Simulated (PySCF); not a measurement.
# C₂H₃BCl₂O: core binding energies at several levels of theory

Aim: compute the core binding energies of C₂H₃BCl₂O (`O=CCB(Cl)Cl`) at several levels, and see how far they spread and what each costs.

Computed with PySCF 2.14.0, with density-fitted response routines of our own, on a single molecule in the gas phase. Atoms count from 0, in the outputs and in this text.

## (1) Starting geometry

9 atoms, charge 0, multiplicity 1; geometry from: GFN2-xTB. The atoms were then displaced at random by about 0.01 Å, so the start is not that level's minimum.

Bonds of the start (Å): O0–C1 1.16, C1–C2 1.51, C2–B3 1.65, B3–Cl4 1.70, B3–Cl5 1.69, C1–H6 1.11, C2–H7 1.07, C2–H8 1.06.

## (2) Optimising the geometry at PBE0-D3(BJ)/def2-SVP

What the job is given:

```
{"job": {"xc": "PBE0", "basis": "def2-SVP", "d3": "d3bj", "grid": 1, "shake": 0.01, "kind": "geom"}, "charge": 0, "multiplicity": 1}
O     -1.472470     1.702540    -0.050380
C     -1.010520     0.747200     0.429640
C     -0.403420    -0.383310    -0.359350
B      1.236100    -0.379380    -0.157610
Cl     1.865170    -0.615390     1.402160
Cl     2.245550    -0.121750    -1.483360
H     -0.948350     0.605580     1.527030
H     -0.789470    -1.302290     0.037860
H     -0.664780    -0.270350    -1.379730
```

Run with:

```
> OMP_NUM_THREADS=1 python probes_run.py task.json out
```

The driver reads the jobs from task.json and runs them one after another.

Standard output:

```text
step   0  E = -1097.64288772  max force = 0.059571
step   1  E = -1097.65030838  max force = 0.017954
step   2  E = -1097.65220257  max force = 0.005043
step   3  E = -1097.65244882  max force = 0.003928
step   4  E = -1097.65235054  max force = 0.006518
step   5  E = -1097.65259788  max force = 0.002617
step   6  E = -1097.65263902  max force = 0.000696
step   7  E = -1097.65266343  max force = 0.000223
step   8  E = -1097.65269206  max force = 0.000800
step   9  E = -1097.65272610  max force = 0.001821
step  10  E = -1097.65273324  max force = 0.002020
step  11  E = -1097.65275337  max force = 0.001118
step  12  E = -1097.65277028  max force = 0.000487
step  13  E = -1097.65277379  max force = 0.000797
step  14  E = -1097.65278292  max force = 0.001199
step  15  E = -1097.65278670  max force = 0.000605
step  16  E = -1097.65278733  max force = 0.000229
optimisation converged
```

It took 1.8 min on 1 thread of Arm Neoverse N1, shared host; peak memory 0.45 GiB.

The steps of the relaxation: (the energy doesn't fall at every step)

```csv
step,energy from step 0 (eV),largest force component (eV/Å)
0,0.0000,3.0633
1,-0.2019,0.9232
2,-0.2535,0.2593
3,-0.2602,0.2020
4,-0.2575,0.3352
5,-0.2642,0.1346
6,-0.2653,0.0358
7,-0.2660,0.0115
8,-0.2668,0.0411
9,-0.2677,0.0936
10,-0.2679,0.1039
11,-0.2685,0.0575
12,-0.2689,0.0250
13,-0.2690,0.0410
14,-0.2693,0.0617
15,-0.2694,0.0311
16,-0.2694,0.0118
```

Distances of close pairs at the start and the end, largest changes first:

```csv
bond,before (Å),after (Å),change (Å)
C2–B3,1.652,1.568,-0.084
B3–Cl5,1.686,1.745,+0.059
B3–Cl4,1.698,1.753,+0.055
C2–H8,1.059,1.098,+0.039
C2–H7,1.073,1.108,+0.035
O0–C1,1.165,1.199,+0.034
C1–H6,1.108,1.120,+0.011
C1–C2,1.506,1.508,+0.002
```

The end geometry stands in the next job.

```csv
at the end point,value
point group (found at 0.08 Å tolerance),C1
"rotational constants (GHz, main isotopes)","2.932, 1.425, 1.022"
dipole moment (D),2.17
```

## (3) Core holes by ΔSCF: SCAN, X2C

What the job is given:

```
{"job": {"kind": "xps"}, "charge": 0, "multiplicity": 1}
O     -1.164110     2.013804     0.244884
C     -0.781324     0.929402     0.584606
C     -0.430152    -0.177154    -0.377952
B      1.062031    -0.648239    -0.284362
Cl     1.822520    -0.900042     1.275228
Cl     2.000711    -0.954314    -1.723724
H     -0.646357     0.673453     1.666254
H     -1.024934    -1.067236    -0.090289
H     -0.709067     0.118380    -1.398259
```

Method: delta-SCF UKS SCAN, pcX-2 on the ionised atom, pcseg-1 elsewhere, spin-free X2C.

Standard output:

```text
ground state, core basis on atom 0 (O), 138 functions
  cycle   1  E = -1101.01604319  |g| = 8.58e-01
  cycle   2  E = -1098.39721378  |g| = 2.83e+00
  cycle   3  E = -1101.08839695  |g| = 4.87e-01
  cycle   4  E = -1101.15630803  |g| = 1.51e-01
  cycle   5  E = -1101.16037038  |g| = 7.62e-02
  cycle   6  E = -1101.16192455  |g| = 2.37e-02
  cycle   7  E = -1101.16205617  |g| = 7.89e-03
  cycle   8  E = -1101.16207139  |g| = 2.24e-03
  cycle   9  E = -1101.16207465  |g| = 7.13e-04
  cycle  10  E = -1101.16207495  |g| = 1.62e-04
  E(ground) = -1101.17717007 Eh
hole in O 1s of atom 0
  cycle   1  E = -1080.54488736  |g| = 2.22e+00
  cycle   2  E = -1078.88348323  |g| = 2.42e+00
  cycle   3  E = -1080.88981283  |g| = 8.53e-01
  cycle   4  E = -1081.31888122  |g| = 3.74e-01
  cycle   5  E = -1081.36576238  |g| = 1.39e-01
  cycle   6  E = -1081.37450020  |g| = 3.75e-02
  cycle   7  E = -1081.37523826  |g| = 1.68e-02
  cycle   8  E = -1081.37538054  |g| = 5.00e-03
  cycle   9  E = -1081.37539473  |g| = 1.92e-03
  cycle  10  E = -1081.37539737  |g| = 7.61e-04
  cycle  11  E = -1081.37539604  |g| = 2.92e-04
  E(ion) = -1081.39109184 Eh   <S^2> = 0.7668   hole on atom = 1.000   binding energy = 538.407 eV
ground state, core basis on atom 1 (C), 138 functions
  cycle   1  E = -1101.13770403  |g| = 8.22e-02
  cycle   2  E = -1101.13375854  |g| = 1.54e-01
  cycle   3  E = -1101.13820154  |g| = 3.15e-02
  cycle   4  E = -1101.13839989  |g| = 6.01e-03
  cycle   5  E = -1101.13840648  |g| = 9.76e-04
  cycle   6  E = -1101.13840529  |g| = 3.16e-04
  E(ground) = -1101.15577194 Eh
hole in C 1s of atom 1
  cycle   1  E = -1089.78358932  |g| = 1.50e+00
  cycle   2  E = -1087.25705617  |g| = 2.37e+00
  cycle   3  E = -1089.21028578  |g| = 1.36e+00
  cycle   4  E = -1090.11623355  |g| = 7.06e-01
  cycle   5  E = -1090.27118103  |g| = 3.77e-01
  cycle   6  E = -1090.33273095  |g| = 7.14e-02
  cycle   7  E = -1090.33486834  |g| = 2.82e-02
  cycle   8  E = -1090.33542525  |g| = 1.21e-02
  cycle   9  E = -1090.33557284  |g| = 8.12e-03
  cycle  10  E = -1090.33569721  |g| = 5.49e-03
  cycle  11  E = -1090.33581802  |g| = 3.42e-03
  cycle  12  E = -1090.33586228  |g| = 1.71e-03
  cycle  13  E = -1090.33586296  |g| = 1.63e-03
  cycle  14  E = -1090.33586645  |g| = 5.95e-04
  cycle  15  E = -1090.33586784  |g| = 1.60e-04
  E(ion) = -1090.35099343 Eh   <S^2> = 0.8382   hole on atom = 1.000   binding energy = 294.013 eV
ground state, core basis on atom 2 (C), 138 functions
  cycle   1  E = -1101.13247340  |g| = 5.93e-02
  cycle   2  E = -1101.13233729  |g| = 3.31e-02
  cycle   3  E = -1101.13220011  |g| = 4.28e-02
  cycle   4  E = -1101.13254480  |g| = 1.11e-02
  cycle   5  E = -1101.13257213  |g| = 4.96e-04
  cycle   6  E = -1101.13257210  |g| = 2.45e-04
  E(ground) = -1101.15029711 Eh
hole in C 1s of atom 2
  cycle   1  E = -1089.86097994  |g| = 1.51e+00
  cycle   2  E = -1088.74017890  |g| = 2.12e+00
  cycle   3  E = -1090.19348688  |g| = 7.33e-01
  cycle   4  E = -1090.29658821  |g| = 5.69e-01
  cycle   5  E = -1090.42248926  |g| = 1.01e-01
  cycle   6  E = -1090.42572972  |g| = 5.87e-02
  cycle   7  E = -1090.42763657  |g| = 7.94e-03
  cycle   8  E = -1090.42767206  |g| = 3.14e-03
  cycle   9  E = -1090.42767933  |g| = 1.21e-03
  cycle  10  E = -1090.42767944  |g| = 9.41e-04
  cycle  11  E = -1090.42767990  |g| = 2.80e-04
  E(ion) = -1090.44244380 Eh   <S^2> = 0.7672   hole on atom = 1.000   binding energy = 291.376 eV
ground state, core basis on atom 3 (B), 138 functions
  cycle   1  E = -1101.12869352  |g| = 6.13e-02
  cycle   2  E = -1101.12750526  |g| = 7.80e-02
  cycle   3  E = -1101.12915403  |g| = 2.10e-02
  cycle   4  E = -1101.12919803  |g| = 1.85e-02
  cycle   5  E = -1101.12926547  |g| = 1.22e-03
  cycle   6  E = -1101.12926494  |g| = 2.54e-04
  E(ground) = -1101.14853410 Eh
hole in B 1s of atom 3
  cycle   1  E = -1093.40306426  |g| = 1.18e+00
  cycle   2  E = -1090.42046689  |g| = 2.53e+00
  cycle   3  E = -1093.51300285  |g| = 8.31e-01
  cycle   4  E = -1093.66401273  |g| = 6.27e-01
  cycle   5  E = -1093.81665134  |g| = 2.28e-01
  cycle   6  E = -1093.82589276  |g| = 1.37e-01
  cycle   7  E = -1093.83348533  |g| = 7.89e-02
  cycle   8  E = -1093.82989188  |g| = 2.36e-01
  cycle   9  E = -1093.62251313  |g| = 9.28e-01
  cycle  10  E = -1093.83445450  |g| = 9.45e-02
  cycle  11  E = -1093.83528145  |g| = 5.71e-02
  cycle  12  E = -1093.83615174  |g| = 4.77e-02
  cycle  13  E = -1093.83711229  |g| = 3.05e-02
  cycle  14  E = -1093.83730728  |g| = 1.94e-02
  cycle  15  E = -1093.83734256  |g| = 2.28e-02
  cycle  16  E = -1093.83744173  |g| = 2.31e-02
  cycle  17  E = -1093.83746251  |g| = 2.25e-02
  cycle  18  E = -1093.83748115  |g| = 2.15e-02
  cycle  19  E = -1093.83730054  |g| = 1.51e-02
  cycle  20  E = -1093.83748267  |g| = 1.88e-02
  cycle  21  E = -1093.83754162  |g| = 1.62e-02
  cycle  22  E = -1093.83757930  |g| = 1.05e-02
  cycle  23  E = -1093.83758463  |g| = 9.93e-03
  cycle  24  E = -1093.83759856  |g| = 7.95e-03
  cycle  25  E = -1093.83759790  |g| = 8.20e-03
  cycle  26  E = -1093.83760354  |g| = 6.20e-03
  cycle  27  E = -1093.83760461  |g| = 5.87e-03
  cycle  28  E = -1093.83761125  |g| = 4.25e-03
  cycle  29  E = -1093.83761253  |g| = 3.11e-03
  cycle  30  E = -1093.83761627  |g| = 4.40e-04
  E(ion) = -1093.85166468 Eh   <S^2> = 1.0122   hole on atom = 1.000   binding energy = 198.558 eV
ground state, core basis on atom 4 (Cl), 149 functions
  cycle   1  E = -1101.31859390  |g| = 4.86e-01
  cycle   2  E = -1101.31871674  |g| = 5.15e-02
  cycle   3  E = -1101.31847019  |g| = 5.05e-02
  cycle   4  E = -1101.31888917  |g| = 1.91e-02
  cycle   5  E = -1101.31897092  |g| = 6.41e-03
  cycle   6  E = -1101.31897842  |g| = 1.55e-03
  cycle   7  E = -1101.31897949  |g| = 1.39e-04
  E(ground) = -1101.31963086 Eh
hole in Cl 1s of atom 4
  cycle   1  E = -996.08818736  |g| = 5.47e+00
  cycle   2  E = -994.48090107  |g| = 2.67e+00
  cycle   3  E = -987.07886454  |g| = 3.55e+00
  cycle   4  E = -996.94019057  |g| = 9.09e-01
  cycle   5  E = -997.00334585  |g| = 8.75e-01
  cycle   6  E = -997.31399416  |g| = 1.76e-01
  cycle   7  E = -997.32198343  |g| = 1.06e-01
  cycle   8  E = -997.32842123  |g| = 2.78e-02
  cycle   9  E = -997.32876435  |g| = 1.19e-02
  cycle  10  E = -997.32884536  |g| = 2.02e-03
  cycle  11  E = -997.32884725  |g| = 7.08e-04
  cycle  12  E = -997.32884616  |g| = 2.52e-04
  E(ion) = -997.33741015 Eh   <S^2> = 0.7520   hole on atom = 1.000   binding energy = 2829.500 eV
hole in Cl 2p of atom 4
  cycle   1  E = -1093.22510017  |g| = 1.71e+00
  cycle   2  E = -1091.14119856  |g| = 1.97e+00
  cycle   3  E = -1092.68935104  |g| = 1.38e+00
  cycle   4  E = -1093.61904553  |g| = 3.16e-01
  cycle   5  E = -1093.66140666  |g| = 2.28e-01
  cycle   6  E = -1093.68489830  |g| = 5.96e-02
  cycle   7  E = -1093.68573513  |g| = 4.18e-02
  cycle   8  E = -1093.68661572  |g| = 6.63e-03
  cycle   9  E = -1093.68663199  |g| = 2.88e-03
  cycle  10  E = -1093.68663709  |g| = 9.05e-04
  cycle  11  E = -1093.68663852  |g| = 1.65e-04
  E(ion) = -1093.69488816 Eh   <S^2> = 0.7515   hole on atom = 1.001   binding energy = 207.480 eV
  2p3/2 = 206.895 eV   2p1/2 = 208.549 eV
```

It took 54 s on 1 thread of Arm Neoverse N1, shared host; peak memory 0.47 GiB.

Binding energies by hole, beside the orbital energy of the ground state; the difference holds orbital relaxation and, for a density functional, its self-interaction error:

```csv
hole,stands for,environment,ΔSCF (eV; 2p as the shell's mean),−ε (eV),⟨S²⟩
O1s on O0,O0,aldehyde oxygen,538.41,517.0,0.767
C1s on C1,C1,aldehyde carbonyl carbon,294.01,276.6,0.838
C1s on C2,C2,"sp3 CH2 bonded to B, α to a carbonyl",291.38,274.4,0.767
B1s on B3,B3,"boron bonded to C, 2 Cl",198.56 (doubtful),183.3,1.012
Cl1s on Cl4,"Cl4, Cl5",chlorine bonded to B,2829.50,2764.4,0.752
Cl2p on Cl4,"Cl4, Cl5",chlorine bonded to B,207.45,194.3,0.752
```

Each hole run stands for the others of its class of like atoms.

Doubtful: the ion did not converge, its hole moved, or its ⟨S²⟩ is well above 0.75.

With the spin-orbit splitting: Cl4 2p3/2 206.90, 2p1/2 208.55 eV. The table gives each 2p level as the mean over the whole 2p shell (two parts 2p3/2, one part 2p1/2), which differs a little from the single hole in the log.

## (4) Core-electron binding energies: B3LYP, X2C

Same as in step 3 but for these lines:

```diff
@@ -1,2 +1,2 @@
-{"job": {"kind": "xps"}, "charge": 0, "multiplicity": 1}
+{"job": {"kind": "xps", "xc": "B3LYP"}, "charge": 0, "multiplicity": 1}
 O     -1.164110     2.013804     0.244884
```

With the program's defaults for keys left out, this is: delta-SCF UKS B3LYP, pcX-2 on the ionised atom, pcseg-1 elsewhere, spin-free X2C.

Standard output:

```text
ground state, core basis on atom 0 (O), 138 functions
  cycle   1  E = -1101.03190338  |g| = 8.78e-01
  cycle   2  E = -1099.69032612  |g| = 2.54e+00
  cycle   3  E = -1101.17061611  |g| = 2.39e-01
  cycle   4  E = -1101.18489325  |g| = 1.18e-01
  cycle   5  E = -1101.18809045  |g| = 2.60e-02
  cycle   6  E = -1101.18823382  |g| = 1.02e-02
  cycle   7  E = -1101.18826169  |g| = 2.84e-03
  cycle   8  E = -1101.18826404  |g| = 8.78e-04
  cycle   9  E = -1101.18826251  |g| = 1.90e-04
  E(ground) = -1101.18811456 Eh
hole in O 1s of atom 0
  cycle   1  E = -1080.58357075  |g| = 2.23e+00
  cycle   2  E = -1079.04346686  |g| = 2.42e+00
  cycle   3  E = -1081.03743994  |g| = 7.55e-01
  cycle   4  E = -1081.36634395  |g| = 3.15e-01
  cycle   5  E = -1081.40265995  |g| = 1.04e-01
  cycle   6  E = -1081.40708988  |g| = 1.80e-02
  cycle   7  E = -1081.40725513  |g| = 7.95e-03
  cycle   8  E = -1081.40728780  |g| = 2.81e-03
  cycle   9  E = -1081.40729251  |g| = 8.12e-04
  cycle  10  E = -1081.40729354  |g| = 3.31e-04
  E(ion) = -1081.40712328 Eh   <S^2> = 0.7591   hole on atom = 1.000   binding energy = 538.268 eV
ground state, core basis on atom 1 (C), 138 functions
  cycle   1  E = -1101.16463805  |g| = 6.89e-02
  cycle   2  E = -1101.16242283  |g| = 1.22e-01
  cycle   3  E = -1101.16516618  |g| = 1.63e-02
  cycle   4  E = -1101.16521295  |g| = 4.61e-03
  cycle   5  E = -1101.16521771  |g| = 4.54e-04
  E(ground) = -1101.16516710 Eh
hole in C 1s of atom 1
  cycle   1  E = -1089.81406608  |g| = 1.50e+00
  cycle   2  E = -1087.48553211  |g| = 2.30e+00
  cycle   3  E = -1089.94844507  |g| = 8.21e-01
  cycle   4  E = -1090.22203594  |g| = 5.87e-01
  cycle   5  E = -1090.33544036  |g| = 2.11e-01
  cycle   6  E = -1090.35240802  |g| = 6.15e-02
  cycle   7  E = -1090.35441688  |g| = 1.51e-02
  cycle   8  E = -1090.35457366  |g| = 6.11e-03
  cycle   9  E = -1090.35461501  |g| = 3.20e-03
  cycle  10  E = -1090.35464434  |g| = 2.05e-03
  cycle  11  E = -1090.35466151  |g| = 8.44e-04
  cycle  12  E = -1090.35466489  |g| = 4.64e-04
  E(ion) = -1090.35458606 Eh   <S^2> = 0.7788   hole on atom = 1.000   binding energy = 294.171 eV
ground state, core basis on atom 2 (C), 138 functions
  cycle   1  E = -1101.15952328  |g| = 4.31e-02
  cycle   2  E = -1101.15946492  |g| = 2.38e-02
  cycle   3  E = -1101.15945793  |g| = 2.52e-02
  cycle   4  E = -1101.15957214  |g| = 5.66e-03
  cycle   5  E = -1101.15957712  |g| = 5.05e-04
  cycle   6  E = -1101.15957745  |g| = 1.40e-04
  E(ground) = -1101.15950376 Eh
hole in C 1s of atom 2
  cycle   1  E = -1089.89256938  |g| = 1.52e+00
  cycle   2  E = -1089.08131996  |g| = 1.95e+00
  cycle   3  E = -1090.31544182  |g| = 5.73e-01
  cycle   4  E = -1090.36996798  |g| = 4.58e-01
  cycle   5  E = -1090.44915562  |g| = 5.79e-02
  cycle   6  E = -1090.45037933  |g| = 2.97e-02
  cycle   7  E = -1090.45085827  |g| = 4.05e-03
  cycle   8  E = -1090.45086761  |g| = 1.25e-03
  cycle   9  E = -1090.45086935  |g| = 4.42e-04
  E(ion) = -1090.45079839 Eh   <S^2> = 0.7594   hole on atom = 1.000   binding energy = 291.399 eV
ground state, core basis on atom 3 (B), 138 functions
  cycle   1  E = -1101.15714595  |g| = 4.08e-02
  cycle   2  E = -1101.15697104  |g| = 3.73e-02
  cycle   3  E = -1101.15732425  |g| = 1.12e-02
  cycle   4  E = -1101.15735772  |g| = 3.02e-03
  cycle   5  E = -1101.15735776  |g| = 4.74e-04
  E(ground) = -1101.15715802 Eh
hole in B 1s of atom 3
  cycle   1  E = -1093.41452739  |g| = 1.18e+00
  cycle   2  E = -1090.69795471  |g| = 2.45e+00
  cycle   3  E = -1093.58125435  |g| = 7.76e-01
  cycle   4  E = -1093.78440024  |g| = 3.96e-01
  cycle   5  E = -1093.83593352  |g| = 1.54e-01
  cycle   6  E = -1093.84603748  |g| = 1.74e-01
  cycle   7  E = -1093.85010715  |g| = 1.26e-01
  cycle   8  E = -1093.84861527  |g| = 1.76e-01
  cycle   9  E = -1093.84613581  |g| = 2.02e-01
  cycle  10  E = -1093.85055678  |g| = 3.39e-02
[... 30 cycles left out ...]
  cycle  41  E = -1093.85160797  |g| = 8.72e-02
  cycle  42  E = -1093.84811350  |g| = 2.74e-02
  cycle  43  E = -1093.84804672  |g| = 2.91e-02
  cycle  44  E = -1093.85119302  |g| = 5.29e-02
  cycle  45  E = -1093.84820646  |g| = 2.55e-02
  cycle  46  E = -1093.84826470  |g| = 2.44e-02
  cycle  47  E = -1093.84829722  |g| = 2.38e-02
  cycle  48  E = -1093.84838029  |g| = 2.23e-02
  cycle  49  E = -1093.84871462  |g| = 1.69e-02
  cycle  50  E = -1093.84929288  |g| = 1.08e-02
hole again with damping 0.5
  cycle   1  E = -1093.41452739  |g| = 1.18e+00
  cycle   2  E = -1090.69795471  |g| = 2.45e+00
  cycle   3  E = -1091.61352446  |g| = 1.98e+00
  cycle   4  E = -1091.30549709  |g| = 1.98e+00
  cycle   5  E = -1091.63791892  |g| = 1.98e+00
  cycle   6  E = -1089.50310420  |g| = 2.88e+00
  cycle   7  E = -1093.78481431  |g| = 3.67e-01
  cycle   8  E = -1093.75986112  |g| = 4.49e-01
  cycle   9  E = -1093.84703513  |g| = 4.11e-02
  cycle  10  E = -1093.70644478  |g| = 7.86e-01
[... 60 cycles left out ...]
  cycle  71  E = -1093.85145226  |g| = 7.19e-02
  cycle  72  E = -1093.84943138  |g| = 3.18e-02
  cycle  73  E = -1093.79147884  |g| = 5.31e-01
  cycle  74  E = -1093.69140562  |g| = 8.24e-01
  cycle  75  E = -1093.72065019  |g| = 7.48e-01
  cycle  76  E = -1093.84447809  |g| = 2.39e-01
  cycle  77  E = -1093.82991801  |g| = 3.43e-01
  cycle  78  E = -1093.56676963  |g| = 1.09e+00
  cycle  79  E = -1093.59324520  |g| = 1.04e+00
  cycle  80  E = -1093.82687423  |g| = 3.68e-01
hole again, all orbitals by overlap
  cycle   1  E = -1093.41452739  |g| = 1.18e+00
  cycle   2  E = -1092.44463213  |g| = 1.58e+00
  cycle   3  E = -1093.65066251  |g| = 6.00e-01
  cycle   4  E = -1093.53868006  |g| = 7.84e-01
  cycle   5  E = -1093.59063560  |g| = 7.31e-01
  cycle   6  E = -1092.10390800  |g| = 1.98e+00
  cycle   7  E = -1093.67412005  |g| = 5.57e-01
  cycle   8  E = -1093.83613703  |g| = 1.42e-01
  cycle   9  E = -1093.72496380  |g| = 7.29e-01
  cycle  10  E = -1093.85061157  |g| = 1.55e-01
[... 60 cycles left out ...]
  cycle  71  E = -1093.84892034  |g| = 1.50e-01
  cycle  72  E = -1093.85059216  |g| = 7.98e-02
  cycle  73  E = -1093.84879077  |g| = 7.99e-03
  cycle  74  E = -1093.85039432  |g| = 5.60e-02
  cycle  75  E = -1093.85091798  |g| = 9.45e-02
  cycle  76  E = -1093.84591902  |g| = 1.99e-01
  cycle  77  E = -1093.84928232  |g| = 1.72e-02
  cycle  78  E = -1093.84838271  |g| = 9.23e-03
  cycle  79  E = -1093.84883881  |g| = 8.36e-03
  cycle  80  E = -1093.84822539  |g| = 1.29e-02
  E(ion) = -1093.84802632 Eh   <S^2> = 0.8280   hole on atom = 0.997   binding energy = 198.892 eV
ground state, core basis on atom 4 (Cl), 149 functions
  cycle   1  E = -1101.34454661  |g| = 2.64e-01
  cycle   2  E = -1101.34470808  |g| = 3.97e-02
  cycle   3  E = -1101.34473683  |g| = 2.19e-02
  cycle   4  E = -1101.34480431  |g| = 5.32e-03
  cycle   5  E = -1101.34481049  |g| = 8.74e-04
  cycle   6  E = -1101.34481249  |g| = 3.78e-04
  E(ground) = -1101.34470149 Eh
hole in Cl 1s of atom 4
  cycle   1  E = -996.20728418  |g| = 5.52e+00
  cycle   2  E = -995.47353273  |g| = 2.56e+00
  cycle   3  E = -993.05038048  |g| = 2.24e+00
  cycle   4  E = -997.36408591  |g| = 3.93e-01
  cycle   5  E = -997.37748947  |g| = 4.07e-01
  cycle   6  E = -997.44635082  |g| = 1.09e-01
  cycle   7  E = -997.45059467  |g| = 4.78e-02
  cycle   8  E = -997.45155527  |g| = 1.69e-02
  cycle   9  E = -997.45170073  |g| = 5.04e-03
  cycle  10  E = -997.45171282  |g| = 1.58e-03
  cycle  11  E = -997.45171560  |g| = 6.28e-04
  cycle  12  E = -997.45171560  |g| = 1.80e-04
  E(ion) = -997.45156607 Eh   <S^2> = 0.7512   hole on atom = 1.000   binding energy = 2827.076 eV
hole in Cl 2p of atom 4
  cycle   1  E = -1093.27338439  |g| = 1.66e+00
  cycle   2  E = -1093.26886398  |g| = 1.25e+00
  cycle   3  E = -1093.65306798  |g| = 3.97e-01
  cycle   4  E = -1093.71033819  |g| = 2.31e-01
  cycle   5  E = -1093.72857673  |g| = 8.43e-02
  cycle   6  E = -1093.73178637  |g| = 2.05e-02
  cycle   7  E = -1093.73197764  |g| = 4.64e-03
  cycle   8  E = -1093.73198968  |g| = 1.05e-03
  cycle   9  E = -1093.73198896  |g| = 4.15e-04
  E(ion) = -1093.73182087 Eh   <S^2> = 0.7519   hole on atom = 1.001   binding energy = 207.157 eV
  2p3/2 = 206.518 eV   2p1/2 = 208.168 eV
```

Wall time 2.6 min (1 thread of Arm Neoverse N1, shared host); peak memory 0.6 GiB.

Numbers from the part that failed are no properties of the molecule.

(Part 1 of 4 ends here.)
